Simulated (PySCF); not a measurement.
# From one method to the next for BeI⁺, part 2 of 3

PySCF 2.14.0; each run moves one setting of the base script, with the edits that it forces.

## (5) CASSCF

Variant 3 changes step after the SCF: mp2 → casscf; active space: none → 6 electrons in 4 orbitals.

File input.py:

```python
from pyscf import gto, scf, mcscf

mol = gto.M(
    atom='Be 0 0 0; I 0 0 2.314',
    basis='x2c-svpall',
    charge=1,
    spin=0,
    verbose=4,
)
mf = scf.RHF(mol)
mf = mf.sfx2c1e()
mf.kernel()
mc = mcscf.CASSCF(mf, 4, 6)
mc.kernel()
mc.analyze()
mf.dip_moment()
print('orbital energies (hartree):', mf.mo_energy[..., max(0, mol.nelec[1]-3):mol.nelec[0]+3].round(4))
```

Command:

```sh
> OMP_NUM_THREADS=1 python input.py
```

Log:

```text
[... 40 set-up lines left out, the same as in an earlier log ...]
init E= -7126.68582798209
  HOMO = -0.36773290504003  LUMO = -0.155598828157713  gap/eV = 5.77246
cycle= 1 E= -7126.35821900869  delta_E= 0.328  |g|= 0.242  |ddm|= 1.75
  HOMO = -0.571228741560893  LUMO = -0.333288184047303  gap/eV = 6.47469
cycle= 2 E= -7126.39570620107  delta_E= -0.0375  |g|= 0.113  |ddm|= 0.736
  HOMO = -0.58274875002438  LUMO = -0.293518766575036  gap/eV = 7.87035
cycle= 3 E= -7126.40127583086  delta_E= -0.00557  |g|= 0.0263  |ddm|= 0.225
  HOMO = -0.573525716068963  LUMO = -0.287096005216091  gap/eV = 7.79415
cycle= 4 E= -7126.40208817349  delta_E= -0.000812  |g|= 0.01  |ddm|= 0.0722
  HOMO = -0.574118536519564  LUMO = -0.286637012537966  gap/eV = 7.82277
cycle= 5 E= -7126.40225962847  delta_E= -0.000171  |g|= 0.00477  |ddm|= 0.0367
  HOMO = -0.572674824278777  LUMO = -0.287281533937618  gap/eV = 7.76595
cycle= 6 E= -7126.40231911619  delta_E= -5.95e-05  |g|= 0.00122  |ddm|= 0.0325
  HOMO = -0.572577381116992  LUMO = -0.28739413449223  gap/eV = 7.76023
cycle= 7 E= -7126.40232233866  delta_E= -3.22e-06  |g|= 0.000284  |ddm|= 0.00805
  HOMO = -0.57261678095287  LUMO = -0.287343103707511  gap/eV = 7.76269
cycle= 8 E= -7126.40232244046  delta_E= -1.02e-07  |g|= 4.87e-05  |ddm|= 0.00136
  HOMO = -0.572604173001733  LUMO = -0.287343767598198  gap/eV = 7.76233
cycle= 9 E= -7126.40232244354  delta_E= -3.07e-09  |g|= 6.63e-06  |ddm|= 0.000232
  HOMO = -0.572606796927166  LUMO = -0.287342098299565  gap/eV = 7.76245
cycle= 10 E= -7126.40232244357  delta_E= -3.64e-11  |g|= 6.3e-07  |ddm|= 3.14e-05
  HOMO = -0.572606813646052  LUMO = -0.287341971421824  gap/eV = 7.76245
Extra cycle  E= -7126.40232244357  delta_E=    0  |g|= 1.86e-07  |ddm|= 2.14e-06
converged SCF energy = -7126.40232244357

******** <class 'pyscf.mcscf.mc1step.CASSCF'> ********
CAS (3e+3e, 4o), ncore = 25, nvir = 16
max_cycle_macro = 50
max_cycle_micro = 4
conv_tol = 1e-07
conv_tol_grad = None
orbital rotation max_stepsize = 0.02
orbital rotation threshold for CI restart = 0.01
augmented hessian ah_max_cycle = 30
augmented hessian ah_conv_tol = 1e-12
augmented hessian ah_linear dependence = 1e-14
augmented hessian ah_level shift = 1e-08
augmented hessian ah_start_tol = 2.5
augmented hessian ah_start_cycle = 3
augmented hessian ah_grad_trust_region = 3
kf_trust_region = 3
kf_interval = 4
ci_response_space = 4
ci_grad_trust_region = 3
with_dep4 0
natorb = False
canonicalization = True
sorting_mo_energy = False
ao2mo_level = 2
internal_rotation = False
******** <class 'pyscf.fci.direct_spin1.FCISolver'> ********
max. cycles = 50
conv_tol = 1e-08
davidson only = False
linear dependence = 1e-12
level shift = 0.001
max iter space = 12
nroots = 1
pspace_size = 400
spin = None
CASCI E = -7126.40384287936  S^2 = 0.0000000
Set conv_tol_grad to 0.000316228
macro iter   1 ( 21 JK    4 micro), CASSCF E = -7126.41092639785  dE = -7.08351850e-03  S^2 = 0.0000000
               |grad[o]|=0.00926  |grad[c]|=0.0111  |ddm|=0.0438  |maxRot[o]|=0.303
macro iter   2 ( 17 JK    4 micro), CASSCF E = -7126.41434046763  dE = -3.41406978e-03  S^2 = 0.0000000
               |grad[o]|=0.018  |grad[c]|=0.0232  |ddm|=0.0143  |maxRot[o]|=0.225
macro iter   3 (  6 JK    2 micro), CASSCF E = -7126.41453722010  dE = -1.96752470e-04  S^2 = 0.0000000
               |grad[o]|=0.00317  |grad[c]|=0.00212  |ddm|=0.00391  |maxRot[o]|= 0.05
macro iter   4 (  9 JK    3 micro), CASSCF E = -7126.41453712473  dE =  9.53687049e-08  S^2 = 0.0000000
               |grad[o]|=0.000999  |grad[c]|=0.00196  |ddm|=0.00382  |maxRot[o]|=0.0294
macro iter   5 (  7 JK    2 micro), CASSCF E = -7126.41454932376  dE = -1.21990342e-05  S^2 = 0.0000000
               |grad[o]|=0.000768  |grad[c]|=0.00109  |ddm|=0.000616  |maxRot[o]|=0.0206
macro iter   6 ( 16 JK    4 micro), CASSCF E = -7126.41455119093  dE = -1.86716625e-06  S^2 = 0.0000000
               |grad[o]|=0.000362  |grad[c]|=0.00011  |ddm|=0.000111  |maxRot[o]|=0.0119
macro iter   7 ( 10 JK    2 micro), CASSCF E = -7126.41455100806  dE =  1.82868462e-07  S^2 = 0.0000000
               |grad[o]|=0.00019  |grad[c]|=6.29e-05  |ddm|=0.000291  |maxRot[o]|=0.00578
macro iter   8 (  6 JK    1 micro), CASSCF E = -7126.41455136995  dE = -3.61888851e-07  S^2 = 0.0000000
               |grad[o]|=7.95e-05  |grad[c]|=0.000115  |ddm|=7.82e-05  |maxRot[o]|=0.00707
macro iter   9 (  3 JK    1 micro), CASSCF E = -7126.41455137207  dE = -2.11912266e-09  S^2 = 0.0000000
               |grad[o]|=3.23e-05  |grad[c]|=1.27e-05  |ddm|=4.47e-05  |maxRot[o]|=0.000983
1-step CASSCF converged in   9 macro ( 95 JK  23 micro) steps
CASSCF canonicalization
Density matrix diagonal elements [1.96556276 1.99878679 1.99878675 0.0368637 ]
CASSCF energy = -7126.41455137207
CASCI E = -7126.41455137207  E(CI) = -8.58253165201859  S^2 = 0.0000000
Natural occ [1.99878681 1.9987868  1.96631502 0.03611137]
Natural orbital (expansion on meta-Lowdin AOs) in CAS space
               #1        #2        #3        #4
0 Be 1s          0.00006   0.00001  -0.00553  -0.00118
0 Be 2s         -0.00045  -0.00005   0.49833   0.65508
0 Be 3s          0.00009   0.00001  -0.08170  -0.21926
0 Be 2px         0.15664  -0.05115   0.00029   0.00106
0 Be 2py        -0.05115  -0.15664  -0.00012  -0.00040
0 Be 2pz         0.00017   0.00001  -0.13707  -0.30111
0 Be 3px         0.02006  -0.00655   0.00005   0.00022
0 Be 3py        -0.00655  -0.02006  -0.00002  -0.00009
0 Be 3pz         0.00010   0.00001  -0.08463  -0.14696
1 I 1s          -0.00000   0.00000   0.00002   0.00003
1 I 2s          -0.00000  -0.00000  -0.00003  -0.00005
1 I 3s           0.00000   0.00000   0.00013   0.00001
1 I 4s          -0.00001   0.00001  -0.00124   0.00001
1 I 5s           0.00111  -0.00000  -0.19388  -0.13829
1 I 6s          -0.00006  -0.00000   0.03112  -0.02174
1 I 2px         -0.00001   0.00000   0.00000   0.00000
1 I 2py          0.00000   0.00001  -0.00000  -0.00000
1 I 2pz          0.00000  -0.00000   0.00003   0.00007
1 I 3px          0.00034  -0.00011  -0.00000  -0.00000
1 I 3py         -0.00011  -0.00034   0.00000   0.00000
1 I 3pz         -0.00000   0.00000  -0.00024  -0.00051
1 I 4px         -0.00966   0.00315   0.00000   0.00000
1 I 4py          0.00315   0.00966  -0.00000  -0.00000
1 I 4pz         -0.00001   0.00001   0.00504   0.00084
1 I 5px         -0.93316   0.30473  -0.00135   0.00031
1 I 5py          0.30473   0.93316   0.00053  -0.00012
1 I 5pz          0.00120   0.00008  -0.81927   0.54561
1 I 6px          0.00074  -0.00024  -0.00000  -0.00035
1 I 6py         -0.00024  -0.00074   0.00000   0.00012
1 I 6pz         -0.00002  -0.00000   0.01295  -0.15552
1 I 3dxy         0.00000   0.00000  -0.00000   0.00000
1 I 3dyz         0.00013   0.00040   0.00000   0.00000
1 I 3dz^2        0.00000   0.00000  -0.00028  -0.00067
1 I 3dxz        -0.00040   0.00013  -0.00000  -0.00000
1 I 3dx2-y2     -0.00000   0.00000   0.00000  -0.00000
1 I 4dxy        -0.00003   0.00001  -0.00000  -0.00000
1 I 4dyz        -0.02201  -0.06740   0.00000   0.00000
1 I 4dz^2       -0.00010  -0.00009  -0.01310  -0.00210
1 I 4dxz         0.06739  -0.02201  -0.00001  -0.00000
1 I 4dx2-y2     -0.00001  -0.00003   0.00000   0.00000
1 I 5dxy         0.00000   0.00000   0.00000  -0.00000
1 I 5dyz        -0.01867  -0.05716  -0.00003  -0.00034
1 I 5dz^2       -0.00012  -0.00001   0.09428   0.26276
1 I 5dxz         0.05716  -0.01867   0.00008   0.00073
1 I 5dx2-y2     -0.00000   0.00000  -0.00000   0.00000
<mo_coeff-mcscf|mo_coeff-hf>  1      1        1.00000000
<mo_coeff-mcscf|mo_coeff-hf>  2      2        1.00000000
<mo_coeff-mcscf|mo_coeff-hf>  3      3        0.99999995
<mo_coeff-mcscf|mo_coeff-hf>  4      4        0.61062887
<mo_coeff-mcscf|mo_coeff-hf>  4      5        0.79191686
<mo_coeff-mcscf|mo_coeff-hf>  5      4        0.79191685
<mo_coeff-mcscf|mo_coeff-hf>  5      5       -0.61062892
<mo_coeff-mcscf|mo_coeff-hf>  6      6        0.99999999
<mo_coeff-mcscf|mo_coeff-hf>  7      7        0.99999996
<mo_coeff-mcscf|mo_coeff-hf>  8      9        0.95888722
<mo_coeff-mcscf|mo_coeff-hf>  9      8        0.95888719
<mo_coeff-mcscf|mo_coeff-hf>  10     10       0.99999989
<mo_coeff-mcscf|mo_coeff-hf>  11     11       0.96376774
<mo_coeff-mcscf|mo_coeff-hf>  12     12       0.96376782
<mo_coeff-mcscf|mo_coeff-hf>  13     13       0.99992449
<mo_coeff-mcscf|mo_coeff-hf>  14     14       0.99992449
<mo_coeff-mcscf|mo_coeff-hf>  15     15       0.99999946
<mo_coeff-mcscf|mo_coeff-hf>  16     16       0.99998464
<mo_coeff-mcscf|mo_coeff-hf>  17     17      -0.49236054
<mo_coeff-mcscf|mo_coeff-hf>  17     18       0.87035038
<mo_coeff-mcscf|mo_coeff-hf>  18     17       0.87035032
<mo_coeff-mcscf|mo_coeff-hf>  18     18       0.49236052
<mo_coeff-mcscf|mo_coeff-hf>  19     19       0.99998606
<mo_coeff-mcscf|mo_coeff-hf>  20     20       0.99995482
<mo_coeff-mcscf|mo_coeff-hf>  21     21       0.45263652
<mo_coeff-mcscf|mo_coeff-hf>  21     22       0.88880670
<mo_coeff-mcscf|mo_coeff-hf>  22     21       0.88880647
<mo_coeff-mcscf|mo_coeff-hf>  22     22      -0.45263558
<mo_coeff-mcscf|mo_coeff-hf>  23     23       0.78867676
<mo_coeff-mcscf|mo_coeff-hf>  23     24       0.61480573
<mo_coeff-mcscf|mo_coeff-hf>  24     23      -0.61480566
<mo_coeff-mcscf|mo_coeff-hf>  24     24       0.78867665
<mo_coeff-mcscf|mo_coeff-hf>  25     25       0.99985644
<mo_coeff-mcscf|mo_coeff-hf>  26     26       0.99968643
<mo_coeff-mcscf|mo_coeff-hf>  27     27       0.99738018
<mo_coeff-mcscf|mo_coeff-hf>  28     28       0.99738008
<mo_coeff-mcscf|mo_coeff-hf>  29     29       0.59411508
<mo_coeff-mcscf|mo_coeff-hf>  29     32       0.53326060
<mo_coeff-mcscf|mo_coeff-hf>  29     34      -0.46025499
<mo_coeff-mcscf|mo_coeff-hf>  30     29      -0.79008375
<mo_coeff-mcscf|mo_coeff-hf>  30     32       0.49625137
<mo_coeff-mcscf|mo_coeff-hf>  31     31       0.97078567
<mo_coeff-mcscf|mo_coeff-hf>  32     30       0.97070727
<mo_coeff-mcscf|mo_coeff-hf>  33     32       0.54550308
<mo_coeff-mcscf|mo_coeff-hf>  33     33       0.83261583
<mo_coeff-mcscf|mo_coeff-hf>  34     34       0.83963087
<mo_coeff-mcscf|mo_coeff-hf>  35     35       0.95192698
<mo_coeff-mcscf|mo_coeff-hf>  36     36       0.95192722
<mo_coeff-mcscf|mo_coeff-hf>  37     37       0.99310066
<mo_coeff-mcscf|mo_coeff-hf>  38     38       0.99998325
<mo_coeff-mcscf|mo_coeff-hf>  39     39       0.99998325
<mo_coeff-mcscf|mo_coeff-hf>  40     40       0.98340051
<mo_coeff-mcscf|mo_coeff-hf>  41     41       0.98340081
<mo_coeff-mcscf|mo_coeff-hf>  42     42       0.98981413
<mo_coeff-mcscf|mo_coeff-hf>  43     43       0.97909897
<mo_coeff-mcscf|mo_coeff-hf>  44     44       0.97909912
<mo_coeff-mcscf|mo_coeff-hf>  45     45       0.98877331
** Largest CI components **
  [alpha occ-orbitals] [beta occ-orbitals]            CI coefficient
  [0 1 2]              [0 1 2]                         0.990494218971
  [1 2 3]              [1 2 3]                        -0.129341622171
 ** Mulliken pop on meta-lowdin orthogonal AOs  **
 ** Mulliken pop  **
pop of  0 Be 1s           1.99998
pop of  0 Be 2s           0.60001
pop of  0 Be 3s           0.01610
pop of  0 Be 2px          0.05443
pop of  0 Be 2py          0.05443
pop of  0 Be 2pz          0.04480
pop of  0 Be 3px          0.00089
pop of  0 Be 3py          0.00089
pop of  0 Be 3pz          0.01693
pop of  1 I 1s            2.00000
pop of  1 I 2s            2.00000
pop of  1 I 3s            2.00000
pop of  1 I 4s            2.00000
pop of  1 I 5s            1.95625
pop of  1 I 6s            0.00194
pop of  1 I 2px           2.00000
pop of  1 I 2py           2.00000
pop of  1 I 2pz           2.00000
pop of  1 I 3px           2.00000
pop of  1 I 3py           2.00000
pop of  1 I 3pz           2.00000
pop of  1 I 4px           1.99999
pop of  1 I 4py           1.99999
pop of  1 I 4pz           1.99999
pop of  1 I 5px           1.93620
pop of  1 I 5py           1.93620
pop of  1 I 5pz           1.34336
pop of  1 I 6px           0.00000
pop of  1 I 6py           0.00000
pop of  1 I 6pz           0.00142
pop of  1 I 3dxy          2.00000
pop of  1 I 3dyz          2.00000
pop of  1 I 3dz^2         2.00000
pop of  1 I 3dxz          2.00000
pop of  1 I 3dx2-y2       2.00000
pop of  1 I 4dxy          1.99999
pop of  1 I 4dyz          1.99997
pop of  1 I 4dz^2         1.99991
pop of  1 I 4dxz          1.99997
pop of  1 I 4dx2-y2       1.99999
pop of  1 I 5dxy          0.00001
pop of  1 I 5dyz          0.00730
pop of  1 I 5dz^2         0.02176
pop of  1 I 5dxz          0.00730
pop of  1 I 5dx2-y2       0.00001
 ** Mulliken atomic charges  **
charge of    0Be =      1.21155
charge of    1I =     -0.21155
Mulliken spin population analysis on meta-Lowdin AOs:
 ** Mulliken pop on meta-lowdin orthogonal AOs  **
 ** Mulliken pop  **
pop of  0 Be 1s          -0.00000
pop of  0 Be 2s          -0.00000
pop of  0 Be 3s           0.00000
pop of  0 Be 2px         -0.00000
pop of  0 Be 2py         -0.00000
pop of  0 Be 2pz         -0.00000
pop of  0 Be 3px          0.00000
pop of  0 Be 3py          0.00000
pop of  0 Be 3pz          0.00000
pop of  1 I 1s            0.00000
pop of  1 I 2s            0.00000
pop of  1 I 3s           -0.00000
pop of  1 I 4s            0.00000
pop of  1 I 5s           -0.00000
pop of  1 I 6s           -0.00000
pop of  1 I 2px           0.00000
pop of  1 I 2py          -0.00000
pop of  1 I 2pz           0.00000
pop of  1 I 3px           0.00000
pop of  1 I 3py          -0.00000
pop of  1 I 3pz           0.00000
pop of  1 I 4px          -0.00000
pop of  1 I 4py           0.00000
pop of  1 I 4pz          -0.00000
pop of  1 I 5px          -0.00000
pop of  1 I 5py          -0.00000
pop of  1 I 5pz           0.00000
pop of  1 I 6px           0.00000
pop of  1 I 6py          -0.00000
pop of  1 I 6pz           0.00000
pop of  1 I 3dxy         -0.00000
pop of  1 I 3dyz         -0.00000
pop of  1 I 3dz^2         0.00000
pop of  1 I 3dxz         -0.00000
pop of  1 I 3dx2-y2       0.00000
pop of  1 I 4dxy         -0.00000
pop of  1 I 4dyz         -0.00000
pop of  1 I 4dz^2         0.00000
pop of  1 I 4dxz         -0.00000
pop of  1 I 4dx2-y2      -0.00000
pop of  1 I 5dxy          0.00000
pop of  1 I 5dyz          0.00000
pop of  1 I 5dz^2         0.00000
pop of  1 I 5dxz         -0.00000
pop of  1 I 5dx2-y2       0.00000
 ** Mulliken atomic charges  **
charge of    0Be =      4.00000
charge of    1I =     53.00000
spop of 0 Be 1s        -0.00000
spop of 0 Be 2s        -0.00000
spop of 0 Be 3s         0.00000
spop of 0 Be 2px       -0.00000
spop of 0 Be 2py       -0.00000
spop of 0 Be 2pz       -0.00000
spop of 0 Be 3px        0.00000
spop of 0 Be 3py        0.00000
spop of 0 Be 3pz        0.00000
spop of 1 I 1s          0.00000
spop of 1 I 2s          0.00000
spop of 1 I 3s         -0.00000
spop of 1 I 4s          0.00000
spop of 1 I 5s         -0.00000
spop of 1 I 6s         -0.00000
spop of 1 I 2px         0.00000
spop of 1 I 2py        -0.00000
spop of 1 I 2pz         0.00000
spop of 1 I 3px         0.00000
spop of 1 I 3py        -0.00000
spop of 1 I 3pz         0.00000
spop of 1 I 4px        -0.00000
spop of 1 I 4py         0.00000
spop of 1 I 4pz        -0.00000
spop of 1 I 5px        -0.00000
spop of 1 I 5py        -0.00000
spop of 1 I 5pz         0.00000
spop of 1 I 6px         0.00000
spop of 1 I 6py        -0.00000
spop of 1 I 6pz         0.00000
spop of 1 I 3dxy       -0.00000
spop of 1 I 3dyz       -0.00000
spop of 1 I 3dz^2       0.00000
spop of 1 I 3dxz       -0.00000
spop of 1 I 3dx2-y2     0.00000
spop of 1 I 4dxy       -0.00000
spop of 1 I 4dyz       -0.00000
spop of 1 I 4dz^2       0.00000
spop of 1 I 4dxz       -0.00000
spop of 1 I 4dx2-y2    -0.00000
spop of 1 I 5dxy        0.00000
spop of 1 I 5dyz        0.00000
spop of 1 I 5dz^2       0.00000
spop of 1 I 5dxz       -0.00000
spop of 1 I 5dx2-y2     0.00000
Mulliken atomic spins:
spin of  0Be =      0.00000
spin of  1I =      0.00000
Dipole moment(X, Y, Z, Debye): -0.00000,  0.00000, -0.35300
orbital energies (hartree): [-0.6621 -0.5726 -0.5726 -0.2873 -0.1756 -0.1756]
```

It took 3.4 s on 1 thread of Arm Neoverse V1, shared host.

Result: E(SCF) = -7126.402322 Eh (no change), 10 cycles, E(CAS) − E(SCF) = -0.01223 Eh.

Natural occupations of the active orbitals: 2.00, 2.00, 1.97, 0.04. All lie within 0.1 of a whole number.

## (6) UHF

Variant 4 changes SCF type: RHF → UHF.

File input.py:

```python
from pyscf import gto, scf, mp

mol = gto.M(
    atom='Be 0 0 0; I 0 0 2.314',
    basis='x2c-svpall',
    charge=1,
    spin=0,
    verbose=4,
)
mf = scf.UHF(mol)
mf = mf.sfx2c1e()
mf.kernel()
mp.MP2(mf, frozen=18).kernel()
mf.dip_moment()
print('orbital energies (hartree):', [e[max(0, n-3):n+3].round(4) for e, n in zip(mf.mo_energy, mol.nelec)])
```

Command:

```sh
> OMP_NUM_THREADS=1 python input.py
```

Log:

```text
[... 20 set-up lines left out, the same as in an earlier log ...]
******** <class 'pyscf.x2c.sfx2c1e.sfX2C1eUHF'> ********
method = sfX2C1eUHF
[... 12 set-up lines left out, the same as in an earlier log ...]
number electrons alpha = 28  beta = 28
[... 5 set-up lines left out, the same as in an earlier log ...]
init E= -7126.65495680068
[... the frontier-level lines of each cycle are left out ...]
cycle= 1 E= -7126.35948891511  delta_E= 0.295  |g|= 0.168  |ddm|= 1.24
cycle= 2 E= -7126.39571204947  delta_E= -0.0362  |g|= 0.0803  |ddm|= 0.515
cycle= 3 E= -7126.40128992091  delta_E= -0.00558  |g|= 0.0182  |ddm|= 0.162
cycle= 4 E= -7126.40209469229  delta_E= -0.000805  |g|= 0.00688  |ddm|= 0.0512
cycle= 5 E= -7126.40226100316  delta_E= -0.000166  |g|= 0.00333  |ddm|= 0.0256
cycle= 6 E= -7126.40231905644  delta_E= -5.81e-05  |g|= 0.000859  |ddm|= 0.0228
cycle= 7 E= -7126.40232223344  delta_E= -3.18e-06  |g|= 0.000211  |ddm|= 0.00562
cycle= 8 E= -7126.40232237202  delta_E= -1.39e-07  |g|= 7.81e-05  |ddm|= 0.00104
cycle= 9 E= -7126.40232239893  delta_E= -2.69e-08  |g|= 5.77e-05  |ddm|= 0.000359
cycle= 10 E= -7126.40232243051  delta_E= -3.16e-08  |g|= 3.26e-05  |ddm|= 0.00061
cycle= 11 E= -7126.40232244333  delta_E= -1.28e-08  |g|= 5.64e-06  |ddm|= 0.000637
cycle= 12 E= -7126.40232244354  delta_E= -2.06e-10  |g|= 2.62e-06  |ddm|= 7e-05
Extra cycle  E= -7126.40232244355  delta_E= -1.82e-11  |g|= 1.77e-06  |ddm|= 7.76e-06
converged SCF energy = -7126.40232244355  <S^2> = 3.0134828e-10  2S+1 = 1

******** <class 'pyscf.mp.ump2.UMP2'> ********
nocc = (np.int64(10), np.int64(10)), nmo = (27, 27)
frozen orbitals 18
E(UMP2) = -7126.52984338994  E_corr = -0.127520946386427
E(SCS-UMP2) = -7126.52273317604  E_corr = -0.120410732484485
E_corr(same-spin) = -0.0376320036683385
E_corr(oppo-spin) = -0.0898889427180883
Dipole moment(X, Y, Z, Debye): -0.00000,  0.00000, -0.35300
orbital energies (hartree): [array([-0.6621, -0.5726, -0.5726, -0.2873, -0.1756, -0.1756]), array([-0.6621, -0.5726, -0.5726, -0.2873, -0.1756, -0.1756])]
```

It took 1.5 s on 1 thread of Arm Neoverse V1, shared host.

Outcome: E(SCF) = -7126.402322 Eh (no change), 12 cycles, E(MP2) − E(SCF) = -0.12752 Eh.

[end of part 2 of 3]
